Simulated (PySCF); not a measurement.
# CH₂Br₂: NMR shieldings, spin-spin couplings, relativistic core levels, part 2 of 2

PySCF 2.14.0. Atoms count from 0. Earlier steps stand in the parts before.

### 8 NMR shieldings: PBE/pcJ-1 Br:dyall-v2z, spin-free

Job settings and geometry (Å):

```
{"job": {"kind": "hnmr", "xc": "PBE", "basis": {"default": "pcJ-1", "Br": "dyall-v2z"}, "rel": "sf"}, "charge": 0, "multiplicity": 1}
Br    -1.634295     0.904494     0.030504
C     -0.020020    -0.141521     0.039307
Br     1.590377     0.895480    -0.120055
H      0.021132    -0.685651     0.987732
H     -0.062819    -0.829326    -0.810861
```

Level: PBE/pcJ-1 Br:dyall-v2z GIAO NMR shielding, spin-free X2C, Gaussian nuclei, gas phase.

Log:

```text
spin-free SCF
coarse grid: 24792 points
cycle   1  E = -5251.1845949767  dE = -4.114e-02  |g| = 3.927e-01  |ddm| = 1.986e+00
cycle   2  E = -5251.1845989419  dE = -3.965e-06  |g| = 1.864e-01  |ddm| = 4.246e-01
cycle   3  E = -5251.1795210050  dE =  5.078e-03  |g| = 2.224e-01  |ddm| = 3.798e-01
cycle   4  E = -5251.1925033395  dE = -1.298e-02  |g| = 4.584e-02  |ddm| = 2.026e-01
cycle   5  E = -5251.1928041207  dE = -3.008e-04  |g| = 3.143e-03  |ddm| = 2.568e-02
cycle   6  E = -5251.1928063736  dE = -2.253e-06  |g| = 1.021e-03  |ddm| = 4.301e-03
final grid: 48104 points
cycle   7  E = -5251.1932205093  dE = -1.666e-07  |g| = 1.796e-03  |ddm| = 2.281e-03
cycle   8  E = -5251.1932200927  dE =  4.166e-07  |g| = 1.749e-03  |ddm| = 2.517e-03
cycle   9  E = -5251.1932205874  dE = -4.947e-07  |g| = 9.891e-04  |ddm| = 2.054e-03
cycle  10  E = -5251.1932208132  dE = -2.258e-07  |g| = 3.470e-04  |ddm| = 1.027e-03
cycle  11  E = -5251.1932208393  dE = -2.608e-08  |g| = 4.518e-05  |ddm| = 3.137e-04
cycle  12  E = -5251.1932208395  dE = -2.528e-10  |g| = 5.094e-06  |ddm| = 3.624e-05
converged SCF energy = -5251.1932208395
check of the scalar solution
cycle   1  E = -5251.1932208395  dE = -5.251e+03  |FDS-SDF| = 5.094e-06
cycle   2  E = -5251.1932208396  dE = -2.819e-11  |FDS-SDF| = 7.687e-06
converged, E = -5251.1932208396

Field gradients (au) and densities at the nuclei (bohr^-3)
atom        Vxx        Vyy        Vzz        centre      nuclear mean
  0 Br    -3.9623    -4.5805     8.5428      40848.868      40788.934
  1 C      0.0305     0.3583    -0.3888        126.177        126.175
  2 Br    -3.9603    -4.5821     8.5424      40848.865      40788.931
  3 H     -0.1348    -0.1465     0.2813          0.479          0.479
  4 H     -0.1347    -0.1463     0.2809          0.479          0.479
without picture change
  0 Br                           8.8336                     66307.817
  2 Br                           8.8331                     66307.812

Core orbital energies (eV)
atom   shell        mean    spread
  0 Br 1s       -13301.200   0.000
  0 Br 2s        -1730.298   0.000
  0 Br 3s         -236.943   0.000
  0 Br 4s          -20.281   0.000
  0 Br 2p        -1526.117   0.135
  0 Br 3p         -172.459   0.430
  0 Br 3d          -65.794   0.425
  2 Br 1s       -13301.206   0.000
  2 Br 2s        -1730.304   0.000
  2 Br 3s         -236.949   0.000
  2 Br 4s          -20.291   0.000
  2 Br 2p        -1526.123   0.135
  2 Br 3p         -172.466   0.430
  2 Br 3d          -65.800   0.425

Shielding tensors (ppm)
atom      isotropic    diamagn.    paramagn.     s11        s22        s33       span
  0 Br     1970.86     3134.86    -1164.00    1215.08    1767.58    2929.91    1714.83
  1 C       113.79      245.33     -131.54      46.34     145.05     149.97     103.63
  2 Br     1973.80     3134.88    -1161.08    1221.34    1772.17    2927.90    1706.56
  3 H        25.88       27.48       -1.60      16.77      27.96      32.91      16.14
  4 H        25.87       27.48       -1.61      16.76      27.96      32.89      16.14
```

Wall time 8.4 s (1 thread of Arm Neoverse V1, shared host); peak memory 0.76 GiB.

### 9 Spin-spin couplings: PBE/pcJ-1 Br:dyall-v2z, spin-free

Job settings and geometry (Å):

```
{"job": {"kind": "hj", "xc": "PBE", "basis": {"default": "pcJ-1", "Br": "dyall-v2z"}, "rel": "sf", "atoms": [0]}, "charge": 0, "multiplicity": 1}
Br    -1.634295     0.904494     0.030504
C     -0.020020    -0.141521     0.039307
Br     1.590377     0.895480    -0.120055
H      0.021132    -0.685651     0.987732
H     -0.062819    -0.829326    -0.810861
```

Method: PBE/pcJ-1 Br:dyall-v2z indirect spin-spin coupling, X2C without spin-orbit coupling, Gaussian nuclei, gas phase.

Log:

```text
spin-free SCF
coarse grid: 24792 points
cycle   1  E = -5251.1845949767  dE = -4.114e-02  |g| = 3.927e-01  |ddm| = 1.986e+00
cycle   2  E = -5251.1845989419  dE = -3.965e-06  |g| = 1.864e-01  |ddm| = 4.246e-01
cycle   3  E = -5251.1795210050  dE =  5.078e-03  |g| = 2.224e-01  |ddm| = 3.798e-01
cycle   4  E = -5251.1925033395  dE = -1.298e-02  |g| = 4.584e-02  |ddm| = 2.026e-01
cycle   5  E = -5251.1928041207  dE = -3.008e-04  |g| = 3.143e-03  |ddm| = 2.568e-02
cycle   6  E = -5251.1928063736  dE = -2.253e-06  |g| = 1.021e-03  |ddm| = 4.301e-03
final grid: 48104 points
cycle   7  E = -5251.1932205093  dE = -1.666e-07  |g| = 1.796e-03  |ddm| = 2.281e-03
cycle   8  E = -5251.1932200927  dE =  4.166e-07  |g| = 1.749e-03  |ddm| = 2.517e-03
cycle   9  E = -5251.1932205874  dE = -4.947e-07  |g| = 9.891e-04  |ddm| = 2.054e-03
cycle  10  E = -5251.1932208132  dE = -2.258e-07  |g| = 3.470e-04  |ddm| = 1.027e-03
cycle  11  E = -5251.1932208393  dE = -2.608e-08  |g| = 4.518e-05  |ddm| = 3.137e-04
cycle  12  E = -5251.1932208395  dE = -2.528e-10  |g| = 5.094e-06  |ddm| = 3.624e-05
converged SCF energy = -5251.1932208395
two-component SCF
cycle   1  E = -5251.1932208405  dE = -5.251e+03  |FDS-SDF| = 5.094e-06
cycle   2  E = -5251.1932208404  dE =  3.274e-11  |FDS-SDF| = 7.687e-06
converged, E = -5251.1932208404

Indirect spin-spin couplings
  i        j     bonds      J/Hz   K/1e19 T2/J   anisotropy/Hz
  0  79Br   1  13C    1     -158.90     -209.22       157.0
  0  79Br   2  79Br   2      116.08      152.90       -76.7
  0  79Br   3   1H    2       21.26        7.04       -27.9
  0  79Br   4   1H    2       21.27        7.04       -27.8
```

It took 16 s on 1 thread of Arm Neoverse V1, shared host; peak memory 0.63 GiB.

### 10 Shieldings side by side

| run | Br0 | Br2 | C1 | H3 | H4 | time |
| --- | --- | --- | --- | --- | --- | --- |
| step 3, PBE/pcJ-1 Br:dyall-v2z, spin–orbit | 2300.1 | 2302.7 | 157.3 | 26.2 | 26.2 | 24 s |
| step 6, PBE/pcJ-1 Br:dyall-v2z, non-relativistic | 1990.8 | 1993.6 | 117.5 | 26.0 | 25.9 | 5.9 s |
| step 8, PBE/pcJ-1 Br:dyall-v2z, spin-free | 1970.9 | 1973.8 | 113.8 | 25.9 | 25.9 | 8.4 s |

### 11 Outcome

The summary covers parts 1 to 2.

```
                                                                    quantity                                                   value
                                                                 point group                                                     C2v
                                        rotational constants (main isotopes)                                   26.81, 1.22, 1.18 GHz
energy from spin-orbit coupling (step 3, PBE/pcJ-1 Br:dyall-v2z, spin–orbit)                                              -0.1566 Eh
                     shieldings (step 3, PBE/pcJ-1 Br:dyall-v2z, spin–orbit)  Br0 2300.1, C1 157.3, Br2 2302.7, H3 26.2, H4 26.2 ppm
energy from spin-orbit coupling (step 4, PBE/pcJ-1 Br:dyall-v2z, spin–orbit)                                              -0.1566 Eh
       largest reduced coupling (step 4, PBE/pcJ-1 Br:dyall-v2z, spin–orbit)               Br0–C1: J = -137.4 Hz, K = -181·10¹⁹ T²/J
       Br0 3d5/2 binding energy (step 5, PBE/pcJ-1 Br:dyall-v2z, spin–orbit)                                  76.0 eV, 3d3/2 77.0 eV
energy from spin-orbit coupling (step 5, PBE/pcJ-1 Br:dyall-v2z, spin–orbit)                                              -0.1566 Eh
               shieldings (step 6, PBE/pcJ-1 Br:dyall-v2z, non-relativistic)  Br0 1990.8, C1 117.5, Br2 1993.6, H3 26.0, H4 25.9 ppm
 largest reduced coupling (step 7, PBE/pcJ-1 Br:dyall-v2z, non-relativistic)               Br0–C1: J = -139.9 Hz, K = -184·10¹⁹ T²/J
                      shieldings (step 8, PBE/pcJ-1 Br:dyall-v2z, spin-free)  Br0 1970.9, C1 113.8, Br2 1973.8, H3 25.9, H4 25.9 ppm
        largest reduced coupling (step 9, PBE/pcJ-1 Br:dyall-v2z, spin-free)               Br0–C1: J = -158.9 Hz, K = -209·10¹⁹ T²/J
```

**Reading.** Relaxing lowered the energy by 0.012 eV in 3 steps; the close pair that moved most is Br0–C1, from 1.906 to 1.924 Å. Br0 (with its equivalent atoms) moves most between the runs, by 329 ppm; the labels say what changes from run to run.
